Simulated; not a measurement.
# TaW: what a guessed cell relaxes into, part 2 of 2

The task: take a trial cell of TaW to zero force and stress.

DFT PBE, scalar-relativistic, plane waves, PAW.

## 4. Full relaxation

The end of the coarse run is made exact in the group found at a tolerance of 0.06 Å and reduced to its primitive cell, now 2 atoms.

input.yaml

```yaml
crystal:
  lattice:
    - [3.7960285642, 0.0, 0.0]
    - [0.0, 3.7960285642, 0.0]
    - [0.0, 0.0, 2.6949168251]
  atoms:
    - { symbol: Ta, position: [0.0, 0.0, 0.5] }
    - { symbol: W, position: [0.5, 0.5, 0.5] }
basis:
  ecutwfc: 420
kpoints:
  mp_grid: { grid: [14, 14, 20] }
hamiltonian:
  xc: pbe
scf:
  occupations: { method: gaussian, width: 0.1 }
output:
  forces: true
  stress: true
  eigenvalues: true
relax:
  adjacent_minimum: "off"
  f_tol: 0.01
  max_steps: 80
  cell: { stress_tol: 0.05 }
```

On the command line:

```
dft run input.yaml --threads 1 --pin off --max-ram 2560MiB --backend cpu --events-out ev --progress --plain --runs-dir out
```

The program printed:

```text
Warning: RAYON_NUM_THREADS=1 ignored (pool sized by the plan → 1); use --threads N
Engine: dft, x86_64-unknown-linux-gnu
Pseudopotentials: kind: paw
Pseudopotential: Ta, paw, valence charge 13, recommended cutoff 420 eV (normal), Ta.paw
Pseudopotential: W, paw, valence charge 14, recommended cutoff 420 eV (normal), W.paw
Functional definition: PBE
  parameter kappa = 0.804
  parameter beta = 0.06672455060314922
  exchange = pbe_x(kappa = kappa, mu = beta*pi^2/3)
  correlation = pbe_c(beta = beta)
Crystal: 2 atoms, lattice volume = 38.833 Å³
Basis set: ecut = 420 eV, 761 PW (Γ), exchange–correlation on 54×54×40 points (8 copies of the dense FFT grid, shifted against one another)
Bands: 18, of which v1, the nominal top of the filled ones, is band 14 counted from 1 (13 counted from 0)
Symmetry: 16 space group operations
Space group: P4/mmm (ITA 123), of the structure as read, at distance tolerance 3.4e-5 Å
k-points: 396 of 3920
Non-local potential: Ta, projectors of the file, l = 0: 3, l = 1: 2, l = 2: 2, l = 3: 1
Non-local potential: W, projectors of the file, l = 0: 3, l = 1: 2, l = 2: 2, l = 3: 1
PAW form: soft (Blöchl's): semilocal exchange-correlation on the pseudo side does not see the compensation charge
PAW one-centre angular grid: Ta, 590 points (default); XC on 64 Gauss nodes
PAW one-centre angular grid: W, 590 points (default); XC on 64 Gauss nodes
Initial density: superposition of atomic densities (neutral atoms: chi_scale 0, normalization atom), corrected by the library's trained network
Initial wavefunctions: pseudopotential atomic-orbital guess
Functional: x = pbe(κ = 0.804, μ = 0.2195149727645171), c = pbe(β = 0.06672455060314922)
SCF iter   1: F=—  HF=-20314.687471 eV  |F-HF|=—  |Δ(HF+E_count)|=         —  Δρ=4.21e-3  dr2=4.69e-3  ethr=1.77e-3  ⟨swp⟩=5.0  Hψ=32839  notcnv=0
preconditioner: auto → Kerker (q_TF=auto, 2.568 Å⁻¹)  [metal: Δε(μ)=0.013 eV  Ē_g=4.881 eV  σ=0.100 eV  W_gap=0.08  n_scr=10 (ndim 8)  ℏωp=19.8 eV  f_vac=0.000  D(μ)=1.37/eV (n_scr^D=10)]
SCF iter   2: F=—  HF=-20314.687922 eV  |F-HF|=—  |Δ(HF+E_count)|=   4.51e-4  Δρ=2.48e-3  dr2=1.62e-3  ethr=1.74e-5  ⟨swp⟩=1.1  Hψ=10555  notcnv=0
SCF iter   3: F=—  HF=-20314.688113 eV  |F-HF|=—  |Δ(HF+E_count)|=   1.90e-4  Δρ=2.14e-4  dr2=1.22e-5  ethr=5.98e-6  ⟨swp⟩=2.0  Hψ=8143  notcnv=0
SCF iter   4: F=—  HF=-20314.688128 eV  |F-HF|=—  |Δ(HF+E_count)|=   1.57e-5  Δρ=4.29e-5  dr2=7.24e-7  ethr=4.53e-8  ⟨swp⟩=2.1  Hψ=9468  notcnv=0
iter 5 did not close the SCF: its close was put off for the readings that it lacked (scf_convergence_deferred on its scf_iter line)
SCF iter   5: F=-20314.688128 eV  HF=-20314.688128 eV  |F-HF|=1.32e-9  |Δ(HF+E_count)|=   5.79e-8  Δρ=1.03e-5  dr2=3.50e-8  ethr=2.68e-9  ⟨swp⟩=2.2  Hψ=8841  notcnv=0
SCF iter   6: F=-20314.688128 eV  HF=-20314.688128 eV  |F-HF|=2.76e-10  |Δ(HF+E_count)|=   5.89e-9  Δρ=1.81e-6  dr2=7.44e-10  ethr=1.30e-10  ⟨swp⟩=3.2  Hψ=23714  notcnv=0
SCF 1 converged in 6 iterations: F = -20314.688128 eV  dr2 = 7.44e-10
relax step   1: F+E_penalty+E_count = -20314.68812832 eV  Δ(F+E_penalty+E_count) = +0.000e0 eV  max|allowed force component| = 2.544e-29 eV/Å  Δτ_max = 0.0000 Å  P = -0.346 GPa  Ω = 38.833 Å³  (6 SCF iters, dr2 threshold 1.00e-7 eV, accepted)
Crystal: 2 atoms, lattice volume = 38.611 Å³
Initial density: handed on by an earlier stage of this run
Initial wavefunctions: those handed on with the density
iter 1 solved again at ethr=5.14e-6 eV; its pass at ethr=3.10e-3 eV (dr2=1.39e-3 eV) is discarded
SCF iter   1: F=—  HF=-20314.688012 eV  |F-HF|=—  |Δ(HF+E_count)|=         —  Δρ=1.38e-3  dr2=1.54e-3  ethr=5.14e-6  ⟨swp⟩=1.8  Hψ=41343  notcnv=0
preconditioner: auto → Kerker (q_TF=auto, 2.570 Å⁻¹)  [metal: Δε(μ)=0.003 eV  Ē_g=4.909 eV  σ=0.100 eV  W_gap=0.01  n_scr=10 (ndim 8)  ℏωp=19.8 eV  f_vac=0.000  D(μ)=1.46/eV (n_scr^D=10)]
SCF iter   2: F=—  HF=-20314.687817 eV  |F-HF|=—  |Δ(HF+E_count)|=   1.95e-4  Δρ=7.66e-4  dr2=4.65e-4  ethr=5.14e-6  ⟨swp⟩=1.0  Hψ=7133  notcnv=0
SCF iter   3: F=—  HF=-20314.687715 eV  |F-HF|=—  |Δ(HF+E_count)|=   1.02e-4  Δρ=8.99e-5  dr2=4.20e-6  ethr=1.72e-6  ⟨swp⟩=1.5  Hψ=7557  notcnv=0
SCF iter   4: F=—  HF=-20314.687728 eV  |F-HF|=—  |Δ(HF+E_count)|=   1.35e-5  Δρ=2.14e-5  dr2=1.78e-7  ethr=1.56e-8  ⟨swp⟩=2.1  Hψ=9392  notcnv=0
iter 5 did not close the SCF: its close was put off for the readings that it lacked (scf_convergence_deferred on its scf_iter line)
SCF iter   5: F=-20314.687728 eV  HF=-20314.687728 eV  |F-HF|=3.96e-9  |Δ(HF+E_count)|=   2.16e-8  Δρ=3.63e-6  dr2=6.65e-9  ethr=6.61e-10  ⟨swp⟩=2.4  Hψ=9625  notcnv=0
SCF iter   6: F=-20314.687728 eV  HF=-20314.687728 eV  |F-HF|=1.82e-11  |Δ(HF+E_count)|=  3.71e-10  Δρ=7.06e-7  dr2=1.18e-10  ethr=2.46e-11  ⟨swp⟩=1.6  Hψ=21104  notcnv=0
the search or the solves at the SCF's close seem to have found levels that the self-consistency loop had missed (the run counts 1). By its estimate they hold under 1e-12 electrons; where the run keeps them, the occupations were computed again with them
SCF 2 converged in 6 iterations: F = -20314.687728 eV  dr2 = 1.18e-10
relax step   2: F+E_penalty+E_count = -20314.68772835 eV  Δ(F+E_penalty+E_count) = +4.000e-4 eV  max|allowed force component| = 3.155e-30 eV/Å  Δτ_max = 0.0000 Å  P = +0.690 GPa  Ω = 38.611 Å³  energy of the carried Pulay correction = +7.250e-5 eV  (6 SCF iters, dr2 threshold 2.00e-7 eV, rejected (line search))
Crystal: 2 atoms, lattice volume = 38.785 Å³
iter 1 solved again at ethr=1.97e-6 eV; its pass at ethr=3.10e-3 eV (dr2=5.33e-4 eV) is discarded
SCF iter   1: F=—  HF=-20314.688617 eV  |F-HF|=—  |Δ(HF+E_count)|=         —  Δρ=8.38e-4  dr2=6.09e-4  ethr=1.97e-6  ⟨swp⟩=2.0  Hψ=40631  notcnv=0
preconditioner: auto → Kerker (q_TF=auto, 2.568 Å⁻¹)  [metal: Δε(μ)=0.007 eV  Ē_g=4.889 eV  σ=0.100 eV  W_gap=0.04  n_scr=10 (ndim 8)  ℏωp=19.8 eV  f_vac=0.000  D(μ)=1.41/eV (n_scr^D=10)]
SCF iter   2: F=—  HF=-20314.688546 eV  |F-HF|=—  |Δ(HF+E_count)|=   7.13e-5  Δρ=4.58e-4  dr2=1.78e-4  ethr=1.97e-6  ⟨swp⟩=1.0  Hψ=7133  notcnv=0
SCF iter   3: F=—  HF=-20314.688509 eV  |F-HF|=—  |Δ(HF+E_count)|=   3.68e-5  Δρ=5.61e-5  dr2=1.90e-6  ethr=6.60e-7  ⟨swp⟩=1.3  Hψ=7382  notcnv=0
SCF iter   4: F=—  HF=-20314.688523 eV  |F-HF|=—  |Δ(HF+E_count)|=   1.40e-5  Δρ=1.35e-5  dr2=7.30e-8  ethr=7.03e-9  ⟨swp⟩=2.1  Hψ=8999  notcnv=0
SCF iter   5: F=—  HF=-20314.688523 eV  |F-HF|=—  |Δ(HF+E_count)|=   1.22e-8  Δρ=3.64e-6  dr2=1.03e-8  ethr=2.70e-10  ⟨swp⟩=2.1  Hψ=10002  notcnv=0
SCF iter   6: F=—  HF=-20314.688523 eV  |F-HF|=—  |Δ(HF+E_count)|=   1.54e-9  Δρ=6.41e-7  dr2=1.23e-10  ethr=3.81e-11  ⟨swp⟩=2.0  Hψ=9482  notcnv=0
SCF iter   7: F=-20314.688523 eV  HF=-20314.688523 eV  |F-HF|=7.28e-12  |Δ(HF+E_count)|=  3.27e-11  Δρ=1.27e-7  dr2=7.26e-12  ethr=1.00e-12  ⟨swp⟩=6.1  Hψ=29366  notcnv=0
SCF 3 converged in 7 iterations: F = -20314.688523 eV  dr2 = 7.26e-12
relax step   3: F+E_penalty+E_count = -20314.68852294 eV  Δ(F+E_penalty+E_count) = -3.946e-4 eV  max|allowed force component| = 6.942e-29 eV/Å  Δτ_max = 0.0000 Å  P = -0.123 GPa  Ω = 38.785 Å³  energy of the carried Pulay correction = +1.596e-5 eV  (7 SCF iters, accepted)
Crystal: 2 atoms, lattice volume = 38.739 Å³
iter 1 solved again at ethr=2.30e-8 eV; its pass at ethr=3.10e-3 eV (dr2=6.22e-6 eV) is discarded
SCF iter   1: F=—  HF=-20314.688532 eV  |F-HF|=—  |Δ(HF+E_count)|=         —  Δρ=9.24e-5  dr2=6.74e-6  ethr=2.30e-8  ⟨swp⟩=2.0  Hψ=40269  notcnv=0
preconditioner: auto → Kerker (q_TF=auto, 2.569 Å⁻¹)  [metal: Δε(μ)=0.007 eV  Ē_g=4.894 eV  σ=0.100 eV  W_gap=0.04  n_scr=10 (ndim 8)  ℏωp=19.8 eV  f_vac=0.000  D(μ)=1.41/eV (n_scr^D=10)]
SCF iter   2: F=—  HF=-20314.688546 eV  |F-HF|=—  |Δ(HF+E_count)|=   1.38e-5  Δρ=5.26e-5  dr2=2.11e-6  ethr=2.30e-8  ⟨swp⟩=1.0  Hψ=7132  notcnv=0
iter 3 did not close the SCF: its close was put off for the readings that it lacked (scf_convergence_deferred on its scf_iter line)
SCF iter   3: F=-20314.688546 eV  HF=-20314.688546 eV  |F-HF|=1.21e-8  |Δ(HF+E_count)|=   4.09e-7  Δρ=6.55e-6  dr2=2.42e-8  ethr=7.82e-9  ⟨swp⟩=1.9  Hψ=7881  notcnv=0
iter 4 did not close the SCF: its close was put off for the readings that it lacked (scf_convergence_deferred on its scf_iter line)
SCF iter   4: F=-20314.688546 eV  HF=-20314.688546 eV  |F-HF|=4.66e-10  |Δ(HF+E_count)|=   1.17e-8  Δρ=1.68e-6  dr2=1.23e-9  ethr=8.95e-11  ⟨swp⟩=2.0  Hψ=9118  notcnv=0
iter 5 did not close the SCF: its close was put off for the readings that it lacked (scf_convergence_deferred on its scf_iter line)
SCF iter   5: F=-20314.688546 eV  HF=-20314.688546 eV  |F-HF|=5.09e-11  |Δ(HF+E_count)|=  3.64e-11  Δρ=3.56e-7  dr2=6.52e-11  ethr=4.57e-12  ⟨swp⟩=2.2  Hψ=9675  notcnv=0
SCF iter   6: F=-20314.688546 eV  HF=-20314.688546 eV  |F-HF|=0.00e0  |Δ(HF+E_count)|=  1.82e-11  Δρ=7.60e-8  dr2=1.34e-12  ethr=1.00e-12  ⟨swp⟩=1.3  Hψ=16208  notcnv=0
SCF 4 converged in 6 iterations: F = -20314.688546 eV  dr2 = 1.34e-12
relax step   4: F+E_penalty+E_count = -20314.68854587 eV  Δ(F+E_penalty+E_count) = -2.293e-5 eV  max|allowed force component| = 1.420e-29 eV/Å  Δτ_max = 0.0000 Å  P = +0.087 GPa  Ω = 38.739 Å³  energy of the carried Pulay correction = +3.081e-5 eV  (6 SCF iters, dr2 threshold 6.96e-8 eV, accepted)
Crystal: 2 atoms, lattice volume = 38.758 Å³
iter 1 solved again at ethr=5.02e-9 eV; its pass at ethr=3.10e-3 eV (dr2=1.36e-6 eV) is discarded
SCF iter   1: F=—  HF=-20314.688531 eV  |F-HF|=—  |Δ(HF+E_count)|=         —  Δρ=3.89e-5  dr2=1.38e-6  ethr=5.02e-9  ⟨swp⟩=2.0  Hψ=40261  notcnv=0
preconditioner: auto → Kerker (q_TF=auto, 2.569 Å⁻¹)  [metal: Δε(μ)=0.007 eV  Ē_g=4.892 eV  σ=0.100 eV  W_gap=0.04  n_scr=10 (ndim 8)  ℏωp=19.8 eV  f_vac=0.000  D(μ)=1.41/eV (n_scr^D=10)]
SCF iter   2: F=—  HF=-20314.688545 eV  |F-HF|=—  |Δ(HF+E_count)|=   1.46e-5  Δρ=2.16e-5  dr2=4.13e-7  ethr=5.02e-9  ⟨swp⟩=1.0  Hψ=7130  notcnv=0
iter 3 did not close the SCF: its close was put off for the readings that it lacked (scf_convergence_deferred on its scf_iter line)
SCF iter   3: F=-20314.688545 eV  HF=-20314.688545 eV  |F-HF|=2.32e-9  |Δ(HF+E_count)|=   6.84e-8  Δρ=2.62e-6  dr2=4.17e-9  ethr=1.53e-9  ⟨swp⟩=1.8  Hψ=7654  notcnv=0
iter 4 did not close the SCF: its close was put off for the readings that it lacked (scf_convergence_deferred on its scf_iter line)
SCF iter   4: F=-20314.688545 eV  HF=-20314.688545 eV  |F-HF|=8.00e-11  |Δ(HF+E_count)|=   1.95e-9  Δρ=6.47e-7  dr2=1.97e-10  ethr=1.54e-11  ⟨swp⟩=2.0  Hψ=8884  notcnv=0
iter 5 did not close the SCF: its close was put off for the readings that it lacked (scf_convergence_deferred on its scf_iter line)
SCF iter   5: F=-20314.688545 eV  HF=-20314.688545 eV  |F-HF|=1.09e-11  |Δ(HF+E_count)|=  2.91e-11  Δρ=1.72e-7  dr2=2.03e-11  ethr=1.00e-12  ⟨swp⟩=2.1  Hψ=9392  notcnv=0
SCF iter   6: F=-20314.688545 eV  HF=-20314.688545 eV  |F-HF|=3.64e-12  |Δ(HF+E_count)|=  3.64e-12  Δρ=3.12e-8  dr2=2.49e-13  ethr=1.00e-12  ⟨swp⟩=1.3  Hψ=15992  notcnv=0
SCF 5 converged in 6 iterations: F = -20314.688545 eV  dr2 = 2.49e-13
relax step   5: F+E_penalty+E_count = -20314.68854531 eV  Δ(F+E_penalty+E_count) = +5.653e-7 eV  max|allowed force component| = 2.761e-30 eV/Å  Δτ_max = 0.0000 Å  P = -0.000 GPa  Ω = 38.758 Å³  energy of the carried Pulay correction = +2.467e-5 eV  (6 SCF iters, dr2 threshold 2.64e-8 eV, accepted)
Basis set: ecut = 420 eV, 761 PW (Γ), exchange–correlation on 54×54×36 points (8 copies of the dense FFT grid, shifted against one another)
Initial wavefunctions: pseudopotential atomic-orbital guess (no wavefunctions were taken with the density)
iter 1 solved again at ethr=3.49e-8 eV; its pass at ethr=3.10e-3 eV (dr2=9.43e-6 eV) is discarded
SCF iter   1: F=—  HF=-20314.688513 eV  |F-HF|=—  |Δ(HF+E_count)|=         —  Δρ=6.10e-6  dr2=1.79e-9  ethr=3.49e-8  ⟨swp⟩=4.0  Hψ=52348  notcnv=0
SCF iter   2: F=—  HF=-20314.688521 eV  |F-HF|=—  |Δ(HF+E_count)|=   7.22e-6  Δρ=3.31e-6  dr2=5.39e-10  ethr=6.65e-12  ⟨swp⟩=2.8  Hψ=13869  notcnv=0
iter 3 did not close the SCF: its close was put off for the readings that it lacked (scf_convergence_deferred on its scf_iter line)
SCF iter   3: F=-20314.688521 eV  HF=-20314.688521 eV  |F-HF|=1.09e-11  |Δ(HF+E_count)|=  4.37e-10  Δρ=3.37e-7  dr2=9.70e-12  ethr=1.99e-12  ⟨swp⟩=2.2  Hψ=12274  notcnv=0
iter 4 did not close the SCF: its close was put off for the readings that it lacked (scf_convergence_deferred on its scf_iter line)
SCF iter   4: F=-20314.688521 eV  HF=-20314.688521 eV  |F-HF|=7.28e-12  |Δ(HF+E_count)|=  1.46e-11  Δρ=1.32e-7  dr2=1.69e-12  ethr=1.00e-12  ⟨swp⟩=1.0  Hψ=7128  notcnv=0
iter 5 did not close the SCF: its close was put off for the readings that it lacked (scf_convergence_deferred on its scf_iter line)
SCF iter   5: F=-20314.688521 eV  HF=-20314.688521 eV  |F-HF|=1.46e-11  |Δ(HF+E_count)|=    0.00e0  Δρ=1.53e-8  dr2=3.29e-14  ethr=1.00e-12  ⟨swp⟩=1.0  Hψ=7128  notcnv=0
iter 6 did not close the SCF: its close was put off for the readings that it lacked (scf_convergence_deferred on its scf_iter line)
SCF iter   6: F=-20314.688521 eV  HF=-20314.688521 eV  |F-HF|=0.00e0  |Δ(HF+E_count)|=  1.09e-11  Δρ=1.92e-9  dr2=1.01e-15  ethr=1.00e-12  ⟨swp⟩=1.0  Hψ=7128  notcnv=0
SCF iter   7: F=-20314.688521 eV  HF=-20314.688521 eV  |F-HF|=3.64e-12  |Δ(HF+E_count)|=  7.28e-12  Δρ=3.50e-10  dr2=1.92e-17  ethr=1.00e-12  ⟨swp⟩=2.3  Hψ=18109  notcnv=0
SCF 6 converged in 7 iterations: F = -20314.688521 eV  dr2 = 1.92e-17
relax step   6: F+E_penalty+E_count = -20314.68852062 eV  Δ(F+E_penalty+E_count) = +2.468e-5 eV  max|allowed force component| = 5.522e-30 eV/Å  Δτ_max = 0.0000 Å  P = -0.000 GPa  Ω = 38.758 Å³  stress off target by 1.11e-3 GPa  SCF on the basis re-selected at this cell (its energy is not comparable with the rows above)  (7 SCF iters)
basis re-selected at this cell: Δ(F+E_penalty+E_count) = +2.468e-5 eV, ΔP = -0.000 GPa vs the last step (what re-selecting the basis moved, of the pressure what is left beyond the Pulay correction that the steps carried, after the strain that the cell walked since its last selection, with what the two solves' SCF thresholds leave and, on support functions, any second-order correction that the steps lacked; it is no measure of the basis error at this ecutwfc). The dense FFT grid was sized anew with the basis: this SCF ran on 27×27×18 points, the steps before it on 27×27×20, so part of this shift can come from that change (see relax.cell in the input reference). This SCF's stress stands 1.11e-3 GPa from its target on what of the cell is left free (relax.cell.stress_tol is 5.00e-2 GPa) and its largest allowed force component is 5.52e-30 eV/Å (relax.f_tol is 1.00e-2 eV/Å): within both
SCF converged after 7 iterations
Free energy (F): -20314.688521 eV
Harris-Foulkes:  -20314.688521 eV  (|F-HF|=3.64e-12)
Internal energy: -20314.681468 eV  (E = F + TS)
E sigma→0 (E₀):  -20314.684994 eV
Entropy (-TS):   -0.007053 eV (-3.526 meV/atom)
Fermi energy:    17.484966 eV
--- Per-component energies (eV) ---
  E_band       = -269.379479
  E_kinetic    = 812.336340
  E_local      = -1436.040861  (includes V_loc(G=0)·N_el)
  E_nonlocal   = 19.149536
  E_hartree    = 506.495365
  E_xc         = -482.873923
  E_vxc        = -439.603568  (∫ρ·V_xc dr)
  E_paw        = -16959.622319  (= ΣΔE_a)
  E_vpaw       = -238.211758  (= ΣTr[D̂ρ^β])
  E_aug_tail   = 0.000101  (compensation charges beyond the density's cutoff)
  E_ewald      = -2774.125708
  E_smearing   = -0.007053  (= −TS)
  E_closure    = 0.000000  (closes the sum)
  Σ components = -20314.688521   (vs F -20314.688521, Δ=0.00e0)
--- Forces (eV/Å), atoms counted from 1 ---
  atom   1  Ta     0.00000000    -0.00000000     0.00000000
  atom   2  W      0.00000000    -0.00000000     0.00000000
  max |Σ_I F_I| component: 1.42e-29 eV/Å
--- Stress (GPa, compression-positive) ---
       -0.000154       0.000000       0.000000
        0.000000      -0.000154       0.000000
        0.000000       0.000000      -0.001111
  P = ⅓ Tr σ = -0.0005 GPa (-0.005 kbar)
--- Band table (eV; the first three rows and the last of 396) ---
  k-point 0: bands = ["-56.1171", "-50.0861", "-20.4802", "-20.4802", "-19.8420", "-16.5816", "-16.5816", "-15.9510", "9.6197", "12.7767", "14.0042", "14.0434", "15.4437", "19.8070", "19.8070", "22.4609", "22.4609", "22.9438"]
  k-point 1: bands = ["-56.1153", "-50.0835", "-20.4773", "-20.4773", "-19.8687", "-16.5780", "-16.5780", "-15.9868", "9.6988", "12.8084", "14.0641", "14.0858", "15.5958", "19.4252", "19.4252", "22.6940", "22.6940", "22.9533"]
  k-point 2: bands = ["-56.1100", "-50.0760", "-20.4690", "-20.4690", "-19.9459", "-16.5677", "-16.5677", "-16.0898", "9.9271", "12.9019", "14.1247", "14.3277", "16.0473", "18.6376", "18.6376", "22.4554", "22.4554", "22.9811"]
  k-point 395: bands = ["-56.0408", "-49.9795", "-20.8573", "-20.4187", "-20.4187", "-17.2905", "-16.4263", "-16.4263", "12.7774", "12.7774", "15.2993", "15.3995", "19.3268", "19.9749", "19.9749", "20.6260", "22.1079", "22.4577"]
--- Relaxed structure (5 steps of the walk, 4 accepted, 1 SCFs on fresh bases) ---
  F+E_penalty+E_count = -20314.68852062 eV   max|allowed force component| = 5.522e-30 eV/Å   (the final SCF, on the basis selected at the relaxed cell)
  cell:  # Å, volume = 38.7576 Å³
    - [3.797367724206253, -1.3493207683479076e-35, 0.0]
    - [1.3493207683479076e-35, 3.797367724206253, 0.0]
    - [0.0, 0.0, 2.6877652064679762]
  atoms:
    - { symbol: Ta, position: [-2.6457713801587903e-35, 9.909256105463635e-38, 0.5] }
    - { symbol: W, position: [0.5, 0.5, 0.5] }
```

Wall time 3.1 min (1 thread of Intel Xeon at 2.50GHz (Skylake/Cascade Lake), shared host); peak memory 0.56 GiB.

Step by step:

| step | energy from step 1 (eV/cell) | largest force component (eV/Å) | pressure (GPa) | volume (Å³) |
| --- | --- | --- | --- | --- |
| 1 | 0.0000 | 0.0000 | -0.35 | 38.83 |
| 2 | 0.0004 | 0.0000 | 0.69 | 38.61 |
| 3 | -0.0004 | 0.0000 | -0.12 | 38.78 |
| 4 | -0.0004 | 0.0000 | 0.09 | 38.74 |
| 5 | -0.0004 | 0.0000 | 0.00 | 38.76 |
| 6 | -0.0004 | 0.0000 | 0.00 | 38.76 |

Step 1 is the start. Step 6 repeats the geometry before it on a plane-wave basis chosen anew for that cell, so its energy need not be comparable with the rows above. Step 2 was tried and not accepted. The walk judges its steps with a correction for the finite basis (Pulay term) that this column leaves out, so accepted steps can climb here and lower ones be refused.

|  | before | after | change |
| --- | --- | --- | --- |
| a (Å) | 3.796 | 3.797 | 0.0 % |
| b (Å) | 3.796 | 3.797 | 0.0 % |
| c (Å) | 2.695 | 2.688 | -0.3 % |
| volume (Å³/atom) | 19.42 | 19.38 | -0.2 % |
| shortest distance (Å) | 2.684 | 2.685 | 0.0 % |
| space group (0.01 Å) | P4/mmm | P4/mmm | same |

The run keeps the 16 symmetry operations of the start, so it could not have lowered the symmetry.

## 5. Results

This closing draws on all 2 parts. Changes of volume or cell count from the first structure of part 1.

| quantity | value |
| --- | --- |
| symmetry at the end (tolerance 0.05 Å) | space group P4/mmm (No. 123) |
| conventional cell | a = 3.797 Å, b = 3.797 Å, c = 2.688 Å, α = 90.00°, β = 90.00°, γ = 90.00° |
| volume | 19.38 Å³/atom |
| energy over the elements | +1.20 eV/atom |
| gap on the mesh | none (metal) |

**Reading.** The space group P4/mmm (No. 123) is kept, and the volume per atom grows by 1.3 % from the first guess. The formation energy is positive, so the separate elements lie lower. No finished test with a distortion of lower symmetry is shown, so the end may be a saddle point. The runs treat Ta, W without spin-orbit coupling. Where forces pass 15 eV/Å atoms stand far too close, the PAW spheres overlap strongly and those numbers are rough.
